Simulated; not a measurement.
# Nd2AlAs3: one candidate of a structure search, part 2 of 3

Where does this trial cell of Nd2AlAs3 go when cell and atoms are let free?

DFT PBE, scalar-relativistic, plane waves, PAW; 4f electrons in the core of a trivalent norm-conserving potential.

### 3 Rough relaxation on the coarse mesh

File input.yaml:

```yaml
crystal:
  lattice:
    - [5.8571055, 0.0, 0.0]
    - [-2.92855275, 5.07240215, 0.0]
    - [0.0, 0.0, 4.62423583]
  atoms:
    - { symbol: Nd, position: [0.66666667, 0.33333333, 0.5] }
    - { symbol: Nd, position: [0.33333333, 0.66666667, 0.5] }
    - { symbol: Al, position: [0.0, 0.0, 0.5] }
    - { symbol: As, position: [0.33333333, 0.66666667, 0.0] }
    - { symbol: As, position: [0.0, 0.0, 0.0] }
    - { symbol: As, position: [0.66666667, 0.33333333, 0.0] }
basis:
  ecutwfc: 660
kpoints:
  mp_grid: { grid: [3, 3, 4] }
hamiltonian:
  xc: pbe
  pseudopotentials:
    kind: paw
    paw: { Nd: "pseudopotentials/pbe/nc/lanthanide_3plus/Nd.nc.paw" }
scf:
  occupations: { method: gaussian, width: 0.1 }
  lower_state_search: "off"
output:
  forces: true
  stress: true
  eigenvalues: true
relax:
  adjacent_minimum: "off"
  f_tol: 0.04
  max_steps: 70
  cell: { stress_tol: 0.4 }
```

Run with:

```sh
$ dft run input.yaml --threads 1 --pin off --max-ram 2560MiB --backend cpu --events-out ev --progress --plain --runs-dir out
```

Log:

```text
Warning: RAYON_NUM_THREADS=1 ignored (pool sized by the plan → 1); use --threads N
Nd: read from a norm-conserving record beside PAW files; such a site has no one-centre terms, and under a hybrid no exact exchange with its core (scaled_semilocal), whatever hamiltonian.pseudopotentials.frozen_core_exchange says
Engine: dft, x86_64-unknown-linux-gnu
Pseudopotentials: kind: paw
Pseudopotential: Nd, nc, valence charge 11, recommended cutoff 653.07327 eV (normal), <dir>
Pseudopotential: Al, paw, valence charge 3, recommended cutoff 420 eV (normal), Al.paw
Pseudopotential: As, paw, valence charge 15, recommended cutoff 420 eV (normal), As.paw
Functional definition: PBE
  parameter kappa = 0.804
  parameter beta = 0.06672455060314922
  exchange = pbe_x(kappa = kappa, mu = beta*pi^2/3)
  correlation = pbe_c(beta = beta)
Crystal: 6 atoms, lattice volume = 137.384 Å³
Basis set: ecut = 660 eV, 5299 PW (Γ), exchange–correlation on 100×100×80 points (8 copies of the dense FFT grid, shifted against one another)
Bands: 42, of which v1, the nominal top of the filled ones, is band 35 counted from 1 (34 counted from 0)
Symmetry: 24 space group operations
Space group: P6/mmm (ITA 191), of the structure as read, at distance tolerance 5.2e-5 Å
k-points: 9 of 36
Non-local potential: Nd, projectors of the file, l = 0: 2, l = 1: 2, l = 2: 2, l = 3: 1
Non-local potential: Al, projectors of the file, l = 0: 2, l = 1: 2, l = 2: 1
Non-local potential: As, projectors of the file, l = 0: 2, l = 1: 2, l = 2: 3, l = 3: 1
PAW form: soft (Blöchl's): semilocal exchange-correlation on the pseudo side does not see the compensation charge
PAW one-centre angular grid: Al, 110 points (default); XC on 64 Gauss nodes
PAW one-centre angular grid: As, 590 points (default); XC on 64 Gauss nodes
Initial density: superposition of atomic densities (chi_scale 0.1, normalization cell, long waves kept (reshape's long-wave potential 0.00 eV rms))
Initial wavefunctions: pseudopotential atomic-orbital guess
Functional: x = pbe(κ = 0.804, μ = 0.2195149727645171), c = pbe(β = 0.06672455060314922)
SCF iter   1: F=—  HF=-17184.654966 eV  |F-HF|=—  |Δ(HF+E_count)|=         —  Δρ=7.81e-2  dr2=3.22e1  ethr=3.10e-3  ⟨swp⟩=6.7  Hψ=1562  notcnv=0
preconditioner: auto → Kerker (q_TF=auto, 2.438 Å⁻¹)  [metal: Δε(μ)=0.040 eV  Ē_g=5.675 eV  σ=0.100 eV  W_gap=0.22  n_scr=26 (ndim 8)  ℏωp=15.5 eV  f_vac=0.000  D(μ)=6.72/eV (n_scr^D=58)]
SCF iter   2: F=—  HF=-17179.313882 eV  |F-HF|=—  |Δ(HF+E_count)|=    5.34e0  Δρ=3.82e-2  dr2=7.02e0  ethr=3.10e-3  ⟨swp⟩=3.3  Hψ=790  notcnv=0  defer=14
SCF iter   3: F=—  HF=-17177.934522 eV  |F-HF|=—  |Δ(HF+E_count)|=    1.38e0  Δρ=1.03e-2  dr2=1.36e-1  ethr=3.10e-3  ⟨swp⟩=3.3  Hψ=832  notcnv=0  defer=17
SCF iter   4: F=—  HF=-17177.897325 eV  |F-HF|=—  |Δ(HF+E_count)|=   3.72e-2  Δρ=5.29e-3  dr2=4.85e-2  ethr=1.94e-4  ⟨swp⟩=2.0  Hψ=693  notcnv=0  defer=16
SCF iter   5: F=—  HF=-17177.892324 eV  |F-HF|=—  |Δ(HF+E_count)|=   5.00e-3  Δρ=1.53e-3  dr2=6.64e-3  ethr=6.93e-5  ⟨swp⟩=2.1  Hψ=482  notcnv=0  defer=16
SCF iter   6: F=—  HF=-17177.891847 eV  |F-HF|=—  |Δ(HF+E_count)|=   4.76e-4  Δρ=4.35e-4  dr2=3.18e-4  ethr=9.49e-6  ⟨swp⟩=2.6  Hψ=608  notcnv=0  defer=16
SCF iter   7: F=—  HF=-17177.891890 eV  |F-HF|=—  |Δ(HF+E_count)|=   4.29e-5  Δρ=1.12e-4  dr2=2.53e-5  ethr=4.54e-7  ⟨swp⟩=2.0  Hψ=642  notcnv=0  defer=16
SCF iter   8: F=—  HF=-17177.891845 eV  |F-HF|=—  |Δ(HF+E_count)|=   4.49e-5  Δρ=4.58e-5  dr2=3.55e-6  ethr=3.61e-8  ⟨swp⟩=2.0  Hψ=672  notcnv=0  defer=16
SCF iter   9: F=—  HF=-17177.891844 eV  |F-HF|=—  |Δ(HF+E_count)|=   1.21e-6  Δρ=1.64e-5  dr2=3.32e-7  ethr=5.07e-9  ⟨swp⟩=2.0  Hψ=650  notcnv=0  defer=16
SCF iter  10: F=-17177.891844 eV  HF=-17177.891844 eV  |F-HF|=6.81e-9  |Δ(HF+E_count)|=   1.69e-8  Δρ=3.25e-6  dr2=2.29e-8  ethr=1.43e-10  ⟨swp⟩=13.1  Hψ=1907  notcnv=0
SCF 1 converged in 10 iterations: F = -17177.891844 eV  dr2 = 2.29e-8
relax step   1: F+E_penalty+E_count = -17177.89184418 eV  Δ(F+E_penalty+E_count) = +0.000e0 eV  max|allowed force component| = 2.591e-16 eV/Å  Δτ_max = 0.0000 Å  P = +29.772 GPa  Ω = 137.384 Å³  (10 SCF iters, dr2 threshold 1.00e-7 eV, accepted)
Crystal: 6 atoms, lattice volume = 144.204 Å³
Basis set: ecut = 660 eV, 5541 PW (Γ), exchange–correlation on 100×100×80 points (8 copies of the dense FFT grid, shifted against one another)
Initial density: handed on by an earlier stage of this run
Initial wavefunctions: those handed on with the density
iter 1 solved again at ethr=3.32e-4 eV; its pass at ethr=3.10e-3 eV (dr2=2.33e-1 eV) is discarded
SCF iter   1: F=—  HF=-17180.939250 eV  |F-HF|=—  |Δ(HF+E_count)|=         —  Δρ=7.15e-3  dr2=2.33e-1  ethr=3.32e-4  ⟨swp⟩=1.2  Hψ=2122  notcnv=0
preconditioner: auto → Kerker (q_TF=auto, 2.419 Å⁻¹)  [metal: Δε(μ)=0.079 eV  Ē_g=5.771 eV  σ=0.100 eV  W_gap=0.40  n_scr=26 (ndim 8)  ℏωp=15.1 eV  f_vac=0.000  D(μ)=4.84/eV (n_scr^D=26)]
SCF iter   2: F=—  HF=-17180.901527 eV  |F-HF|=—  |Δ(HF+E_count)|=   3.77e-2  Δρ=3.92e-3  dr2=6.45e-2  ethr=3.32e-4  ⟨swp⟩=1.1  Hψ=380  notcnv=0
preconditioner: auto → Resta (q_TF=auto, 2.419 Å⁻¹)  ε∞=7.9  [insulator: Δε(μ)=0.118 eV  Ē_g=5.783 eV  σ=0.100 eV  W_gap=0.54  n_scr=26 (ndim 8)  ℏωp=15.1 eV  f_vac=0.000  D(μ)=4.47/eV (n_scr^D=26)  ε∞_Penn≈7.9]
SCF iter   3: F=—  HF=-17180.886552 eV  |F-HF|=—  |Δ(HF+E_count)|=   1.50e-2  Δρ=1.04e-3  dr2=3.62e-3  ethr=9.21e-5  ⟨swp⟩=2.9  Hψ=682  notcnv=0
SCF iter   4: F=—  HF=-17180.884881 eV  |F-HF|=—  |Δ(HF+E_count)|=   1.67e-3  Δρ=4.26e-4  dr2=2.70e-4  ethr=5.17e-6  ⟨swp⟩=2.0  Hψ=722  notcnv=0  defer=2
SCF iter   5: F=—  HF=-17180.884809 eV  |F-HF|=—  |Δ(HF+E_count)|=   7.23e-5  Δρ=9.24e-5  dr2=1.13e-5  ethr=3.85e-7  ⟨swp⟩=2.7  Hψ=691  notcnv=0  defer=2
SCF iter   6: F=—  HF=-17180.884814 eV  |F-HF|=—  |Δ(HF+E_count)|=   5.21e-6  Δρ=2.90e-5  dr2=2.51e-6  ethr=1.61e-8  ⟨swp⟩=2.0  Hψ=664  notcnv=0  defer=2
SCF iter   7: F=-17180.884812 eV  HF=-17180.884812 eV  |F-HF|=6.87e-8  |Δ(HF+E_count)|=   1.68e-6  Δρ=1.11e-5  dr2=2.23e-7  ethr=8.57e-10  ⟨swp⟩=8.6  Hψ=1763  notcnv=0
SCF 2 converged in 7 iterations: F = -17180.884812 eV  dr2 = 2.23e-7
relax step   2: F+E_penalty+E_count = -17180.88481216 eV  Δ(F+E_penalty+E_count) = -2.993e0 eV  max|allowed force component| = 2.944e-16 eV/Å  Δτ_max = 0.0000 Å  P = +17.986 GPa  Ω = 144.204 Å³  energy of the carried Pulay correction = -1.474e-4 eV  (7 SCF iters, dr2 threshold 6.00e-7 eV, accepted)
Crystal: 6 atoms, lattice volume = 149.906 Å³
Basis set: ecut = 660 eV, 5793 PW (Γ), exchange–correlation on 100×100×80 points (8 copies of the dense FFT grid, shifted against one another)
iter 1 solved again at ethr=3.03e-4 eV; its pass at ethr=3.10e-3 eV (dr2=2.12e-1 eV) is discarded
SCF iter   1: F=—  HF=-17182.731126 eV  |F-HF|=—  |Δ(HF+E_count)|=         —  Δρ=7.37e-3  dr2=2.13e-1  ethr=3.03e-4  ⟨swp⟩=1.4  Hψ=2037  notcnv=0
preconditioner: auto → Kerker (q_TF=auto, 2.403 Å⁻¹)  [metal: Δε(μ)=0.038 eV  Ē_g=5.640 eV  σ=0.100 eV  W_gap=0.21  n_scr=26 (ndim 8)  ℏωp=14.9 eV  f_vac=0.000  D(μ)=8.31/eV (n_scr^D=70)]
SCF iter   2: F=—  HF=-17182.696930 eV  |F-HF|=—  |Δ(HF+E_count)|=   3.42e-2  Δρ=3.69e-3  dr2=4.30e-2  ethr=3.03e-4  ⟨swp⟩=1.2  Hψ=382  notcnv=0
SCF iter   3: F=—  HF=-17182.688479 eV  |F-HF|=—  |Δ(HF+E_count)|=   8.45e-3  Δρ=1.23e-3  dr2=3.29e-3  ethr=6.14e-5  ⟨swp⟩=2.8  Hψ=683  notcnv=0
SCF iter   4: F=—  HF=-17182.687684 eV  |F-HF|=—  |Δ(HF+E_count)|=   7.95e-4  Δρ=5.41e-4  dr2=4.38e-4  ethr=4.70e-6  ⟨swp⟩=2.0  Hψ=650  notcnv=0
SCF iter   5: F=—  HF=-17182.687635 eV  |F-HF|=—  |Δ(HF+E_count)|=   4.87e-5  Δρ=1.16e-4  dr2=2.44e-5  ethr=6.26e-7  ⟨swp⟩=2.0  Hψ=484  notcnv=0
SCF iter   6: F=—  HF=-17182.687642 eV  |F-HF|=—  |Δ(HF+E_count)|=   6.60e-6  Δρ=3.48e-5  dr2=3.58e-6  ethr=3.49e-8  ⟨swp⟩=2.0  Hψ=670  notcnv=0
SCF iter   7: F=-17182.687640 eV  HF=-17182.687641 eV  |F-HF|=6.64e-7  |Δ(HF+E_count)|=   1.21e-6  Δρ=1.23e-5  dr2=4.81e-7  ethr=8.57e-10  ⟨swp⟩=8.1  Hψ=1833  notcnv=0
SCF 3 converged in 7 iterations: F = -17182.687640 eV  dr2 = 4.81e-7
relax step   3: F+E_penalty+E_count = -17182.68764008 eV  Δ(F+E_penalty+E_count) = -1.803e0 eV  max|allowed force component| = 2.253e-16 eV/Å  Δτ_max = 0.0000 Å  P = +10.100 GPa  Ω = 149.906 Å³  energy of the carried Pulay correction = -2.684e-4 eV  (7 SCF iters, dr2 threshold 6.00e-7 eV, accepted)
[... from here on, the SCF cycles and remarks between the steps are left out ...]
relax step   4: F+E_penalty+E_count = -17183.91528839 eV  Δ(F+E_penalty+E_count) = -1.228e0 eV  max|allowed force component| = 2.535e-16 eV/Å  Δτ_max = 0.0000 Å  P = +5.386 GPa  Ω = 152.418 Å³  energy of the carried Pulay correction = -3.287e-4 eV  (7 SCF iters, dr2 threshold 6.00e-7 eV, accepted)
relax step   5: F+E_penalty+E_count = -17184.64123908 eV  Δ(F+E_penalty+E_count) = -7.260e-1 eV  max|allowed force component| = 2.945e-16 eV/Å  Δτ_max = 0.0000 Å  P = +2.406 GPa  Ω = 152.584 Å³  energy of the carried Pulay correction = -3.465e-4 eV  (8 SCF iters, dr2 threshold 6.00e-7 eV, accepted)
relax step   6: F+E_penalty+E_count = -17184.97128807 eV  Δ(F+E_penalty+E_count) = -3.300e-1 eV  max|allowed force component| = 2.760e-16 eV/Å  Δτ_max = 0.0000 Å  P = +2.477 GPa  Ω = 146.608 Å³  energy of the carried Pulay correction = -2.513e-4 eV  (9 SCF iters, dr2 threshold 6.00e-7 eV, accepted)
relax step   7: F+E_penalty+E_count = -17185.01032964 eV  Δ(F+E_penalty+E_count) = -3.904e-2 eV  max|allowed force component| = 4.626e-17 eV/Å  Δτ_max = 0.0000 Å  P = -0.529 GPa  Ω = 153.964 Å³  energy of the carried Pulay correction = -3.918e-4 eV  (8 SCF iters, dr2 threshold 6.00e-7 eV, accepted)
relax step   8: F+E_penalty+E_count = -17185.01515201 eV  Δ(F+E_penalty+E_count) = -4.822e-3 eV  max|allowed force component| = 7.866e-17 eV/Å  Δτ_max = 0.0000 Å  P = -0.025 GPa  Ω = 152.368 Å³  energy of the carried Pulay correction = -3.633e-4 eV  (6 SCF iters, dr2 threshold 6.00e-7 eV, accepted)
relax step   9: F+E_penalty+E_count = -17185.05771961 eV  Δ(F+E_penalty+E_count) = -4.257e-2 eV  max|allowed force component| = 2.602e-17 eV/Å  Δτ_max = 0.0000 Å  P = +0.316 GPa  Ω = 152.368 Å³  stress off target by 9.93e-1 GPa  SCF on the basis re-selected at this cell (its energy is not comparable with the rows above)  (6 SCF iters)
relax step  10: F+E_penalty+E_count = -17185.06048426 eV  Δ(F+E_penalty+E_count) = -2.765e-3 eV  max|allowed force component| = 3.778e-16 eV/Å  Δτ_max = 0.0000 Å  P = +0.006 GPa  Ω = 153.001 Å³  energy of the carried Pulay correction = -9.718e-6 eV  (6 SCF iters, dr2 threshold 6.00e-7 eV, accepted)
iter 1 solved again at ethr=1.04e-7 eV; its pass at ethr=3.10e-3 eV (dr2=7.30e-5 eV) is discarded
SCF iter   1: F=—  HF=-17185.060596 eV  |F-HF|=—  |Δ(HF+E_count)|=         —  Δρ=5.30e-6  dr2=8.30e-9  ethr=1.04e-7  ⟨swp⟩=3.8  Hψ=2532  notcnv=0
eigensolver tolerance schedule: the retry pair's looser diagonalisation over-reported the residual by 8799.64 of it (diagonalisation noise at 0.42 of the residual, at the tolerance the schedule requests for it); recorded, not acted on — ethr = c·dr2/N_el stays at c = 1.0e-1
preconditioner: auto → Resta (q_TF=auto, 2.395 Å⁻¹)  ε∞=7.6  [insulator: Δε(μ)=0.132 eV  Ē_g=5.733 eV  σ=0.100 eV  W_gap=0.62  n_scr=28 (ndim 8)  ℏωp=14.7 eV  f_vac=0.000  D(μ)=3.80/eV (n_scr^D=20)  ε∞_Penn≈7.6]
SCF iter   2: F=—  HF=-17185.060493 eV  |F-HF|=—  |Δ(HF+E_count)|=   1.04e-4  Δρ=2.85e-6  dr2=3.71e-9  ethr=5.49e-12  ⟨swp⟩=5.7  Hψ=2319  notcnv=0
iter 3 did not close the SCF: its close was put off for the readings that it lacked (scf_convergence_deferred on its scf_iter line)
SCF iter   3: F=-17185.060493 eV  HF=-17185.060493 eV  |F-HF|=6.52e-9  |Δ(HF+E_count)|=   8.86e-8  Δρ=9.76e-7  dr2=8.71e-10  ethr=5.30e-12  ⟨swp⟩=2.1  Hψ=641  notcnv=0
iter 4 did not close the SCF: its close was put off for the readings that it lacked (scf_convergence_deferred on its scf_iter line)
SCF iter   4: F=-17185.060493 eV  HF=-17185.060493 eV  |F-HF|=8.33e-10  |Δ(HF+E_count)|=   5.82e-9  Δρ=3.40e-7  dr2=6.50e-11  ethr=1.24e-12  ⟨swp⟩=3.0  Hψ=695  notcnv=0
iter 5 did not close the SCF: its close was put off for the readings that it lacked (scf_convergence_deferred on its scf_iter line)
SCF iter   5: F=-17185.060493 eV  HF=-17185.060493 eV  |F-HF|=6.91e-11  |Δ(HF+E_count)|=  7.89e-10  Δρ=1.18e-7  dr2=7.61e-12  ethr=1.00e-12  ⟨swp⟩=1.0  Hψ=378  notcnv=0
iter 6 did not close the SCF: its close was put off for the readings that it lacked (scf_convergence_deferred on its scf_iter line)
SCF iter   6: F=-17185.060493 eV  HF=-17185.060493 eV  |F-HF|=3.64e-12  |Δ(HF+E_count)|=  7.28e-11  Δρ=1.56e-8  dr2=2.96e-13  ethr=1.00e-12  ⟨swp⟩=1.0  Hψ=378  notcnv=0
SCF iter   7: F=-17185.060493 eV  HF=-17185.060493 eV  |F-HF|=0.00e0  |Δ(HF+E_count)|=  3.64e-12  Δρ=6.29e-9  dr2=4.15e-14  ethr=1.00e-12  ⟨swp⟩=1.4  Hψ=800  notcnv=0
SCF 11 converged in 7 iterations: F = -17185.060493 eV  dr2 = 4.15e-14
relax step  11: F+E_penalty+E_count = -17185.06049296 eV  Δ(F+E_penalty+E_count) = -8.701e-6 eV  max|allowed force component| = 3.855e-16 eV/Å  Δτ_max = 0.0000 Å  P = +0.005 GPa  Ω = 153.001 Å³  stress off target by 8.11e-2 GPa  SCF on the basis re-selected at this cell (its energy is not comparable with the rows above)  (7 SCF iters)
basis re-selected at this cell: Δ(F+E_penalty+E_count) = -8.701e-6 eV, ΔP = -0.000 GPa vs the last step (what re-selecting the basis moved, of the pressure what is left beyond the Pulay correction that the steps carried, after the strain that the cell walked since its last selection, with what the two solves' SCF thresholds leave and, on support functions, any second-order correction that the steps lacked; it is no measure of the basis error at this ecutwfc). This SCF's stress stands 8.11e-2 GPa from its target on what of the cell is left free (relax.cell.stress_tol is 4.00e-1 GPa) and its largest allowed force component is 3.86e-16 eV/Å (relax.f_tol is 4.00e-2 eV/Å): within both
SCF converged after 7 iterations
Free energy (F): -17185.060493 eV
Harris-Foulkes:  -17185.060493 eV  (|F-HF|=0.00e0)
Internal energy: -17185.041499 eV  (E = F + TS)
E sigma→0 (E₀):  -17185.050996 eV
Entropy (-TS):   -0.018994 eV (-3.166 meV/atom)
Fermi energy:    9.965642 eV
--- Per-component energies (eV) ---
  E_band       = -866.736731
  E_kinetic    = 809.780775
  E_local      = -6845.120914  (includes V_loc(G=0)·N_el)
  E_nonlocal   = -1896.942414
  E_hartree    = 3497.032245
  E_xc         = -784.558258
  E_vxc        = -623.871593  (∫ρ·V_xc dr)
  E_paw        = -5970.923439  (= ΣΔE_a)
  E_vpaw       = 695.352937  (= ΣTr[D̂ρ^β])
  E_aug_tail   = -0.000014  (compensation charges beyond the density's cutoff)
  E_ewald      = -5994.309481
  E_smearing   = -0.018994  (= −TS)
  E_closure    = 0.000000  (closes the sum)
  Σ components = -17185.060493   (vs F -17185.060493, Δ=0.00e0)
--- Forces (eV/Å), atoms counted from 1 ---
  atom   1  Nd    -0.00000000    -0.00000000     0.00000000
  atom   2  Nd     0.00000000     0.00000000    -0.00000000
  atom   3  Al     0.00000000     0.00000000     0.00000000
  atom   4  As     0.00000000     0.00000000     0.00000000
  atom   5  As     0.00000000    -0.00000000     0.00000000
  atom   6  As    -0.00000000    -0.00000000    -0.00000000
  max |Σ_I F_I| component: 1.84e-17 eV/Å
--- Stress (GPa, compression-positive) ---
       -0.032616       0.000000       0.000000
       -0.000000      -0.032616      -0.000000
        0.000000      -0.000000       0.081067
  P = ⅓ Tr σ = 0.0053 GPa (0.053 kbar)
--- Band table (eV; the first three rows and the last of 9) ---
  k-point 0: bands = ["-28.0321", "-27.7121", "-26.4272", "-26.4272", "-26.3424", "-26.3424", "-26.3179", "-25.9301", "-25.9301", "-25.9236", "-25.9236", "-25.7484", "-25.7484", "-25.7448", "-25.7448", "-25.6977", "-25.6897", "-9.7269", "-9.7269", "-9.2258", "-8.8565", "-8.5625", "-8.5625", "-2.4716", "0.5776", "0.7001", "5.2825", "6.3493", "6.7502", "6.7502", "7.0350", "7.0350", "9.3261", "9.5697", "9.5697", "10.2674", "10.2910", "10.2910", "12.1242", "12.1242", "12.2062", "12.2062"]
  k-point 1: bands = ["-28.0312", "-27.7111", "-26.4272", "-26.4272", "-26.3424", "-26.3424", "-26.3179", "-25.9301", "-25.9301", "-25.9236", "-25.9236", "-25.7484", "-25.7484", "-25.7448", "-25.7448", "-25.6989", "-25.6910", "-9.7262", "-9.7262", "-9.2487", "-8.8678", "-8.5620", "-8.5620", "-2.3231", "0.6694", "0.8881", "4.4248", "6.7956", "6.7956", "6.8165", "6.8165", "6.9160", "8.9801", "9.0580", "9.1957", "9.1957", "10.9742", "10.9742", "12.1957", "12.1957", "12.4889", "12.7472"]
  k-point 2: bands = ["-28.0304", "-27.7102", "-26.4272", "-26.4272", "-26.3424", "-26.3424", "-26.3179", "-25.9301", "-25.9301", "-25.9236", "-25.9236", "-25.7484", "-25.7484", "-25.7448", "-25.7448", "-25.7001", "-25.6924", "-9.7256", "-9.7256", "-9.2712", "-8.8790", "-8.5616", "-8.5616", "-2.1671", "0.7746", "1.0956", "3.9221", "6.5899", "6.6379", "6.6379", "6.8467", "6.8467", "8.1915", "8.9046", "8.9046", "9.8748", "11.9408", "11.9856", "11.9856", "12.0161", "12.0161", "13.0788"]
  k-point 8: bands = ["-27.8731", "-27.8731", "-26.4272", "-26.4272", "-26.3424", "-26.3424", "-26.3180", "-25.9340", "-25.9268", "-25.9268", "-25.9196", "-25.7488", "-25.7466", "-25.7466", "-25.7445", "-25.6961", "-25.6961", "-9.9082", "-9.1531", "-9.1531", "-9.0762", "-9.0762", "-8.3409", "-0.8513", "-0.3702", "-0.3702", "4.7026", "6.9012", "6.9012", "6.9474", "7.1556", "7.1556", "9.4601", "9.5977", "9.5977", "10.5052", "10.6809", "10.6809", "11.5480", "11.5480", "11.6683", "12.0920"]
--- Relaxed structure (9 steps of the walk, 9 accepted, 2 SCFs on fresh bases) ---
  F+E_penalty+E_count = -17185.06049296 eV   max|allowed force component| = 3.855e-16 eV/Å   (the final SCF, on the basis selected at the relaxed cell)
  cell:  # Å, volume = 153.0012 Å³
    - [5.482552125203391, 1.0784957212091784e-32, 1.4574266502826735e-34]
    - [-2.7412760626016954, 4.7480294179985, 1.9437131212699692e-17]
    - [1.150651040788752e-34, 1.7719785592346662e-17, 5.877582818272295]
  atoms:
    - { symbol: Nd, position: [0.6666666666666666, 0.3333333333333333, 0.5] }
    - { symbol: Nd, position: [0.3333333333333333, 0.6666666666666666, 0.5] }
    - { symbol: Al, position: [0.0, 0.0, 0.5] }
    - { symbol: As, position: [0.3333333333333333, 0.6666666666666666, 0.0] }
    - { symbol: As, position: [-8.711254548381907e-35, -1.3025405855589836e-34, 0.0] }
    - { symbol: As, position: [0.6666666666666666, 0.3333333333333333, 1.925929944387236e-34] }
```

Run time: 2.9 min. Hardware: 1 thread of Intel Xeon at 2.50GHz (Skylake/Cascade Lake), shared host; peak memory 0.52 GiB.

The steps of the relaxation:

| step | energy from step 1 (eV/cell) | largest force component (eV/Å) | pressure (GPa) | volume (Å³) |
| --- | --- | --- | --- | --- |
| 1 | 0.0000 | 0.0000 | 29.77 | 137.38 |
| 2 | -2.9930 | 0.0000 | 17.99 | 144.20 |
| 3 | -4.7958 | 0.0000 | 10.10 | 149.91 |
| 4 | -6.0234 | 0.0000 | 5.39 | 152.42 |
| 5 | -6.7494 | 0.0000 | 2.41 | 152.58 |
| 6 | -7.0794 | 0.0000 | 2.48 | 146.61 |
| 7 | -7.1185 | 0.0000 | -0.53 | 153.96 |
| 8 | -7.1233 | 0.0000 | -0.03 | 152.37 |
| 9 | -7.1659 | 0.0000 | 0.32 | 152.37 |
| 10 | -7.1686 | 0.0000 | 0.01 | 153.00 |
| 11 | -7.1686 | 0.0000 | 0.01 | 153.00 |

Step 1 is the start. Steps 9, 11 each repeat the geometry before them on a plane-wave basis chosen anew, so the energy can jump there without any move.

|  | before | after | change |
| --- | --- | --- | --- |
| a (Å) | 5.857 | 5.483 | -6.4 % |
| b (Å) | 5.857 | 5.483 | -6.4 % |
| c (Å) | 4.624 | 5.878 | +27.1 % |
| volume (Å³/atom) | 22.90 | 25.50 | +11.4 % |
| shortest distance (Å) | 2.312 | 2.939 | +27.1 % |
| space group (0.01 Å) | P6/mmm | P6/mmm | same |

Forces and stress were held to the start's 24 operations: a distortion of lower symmetry was not tested.

(Continued in part 3 of 3.)
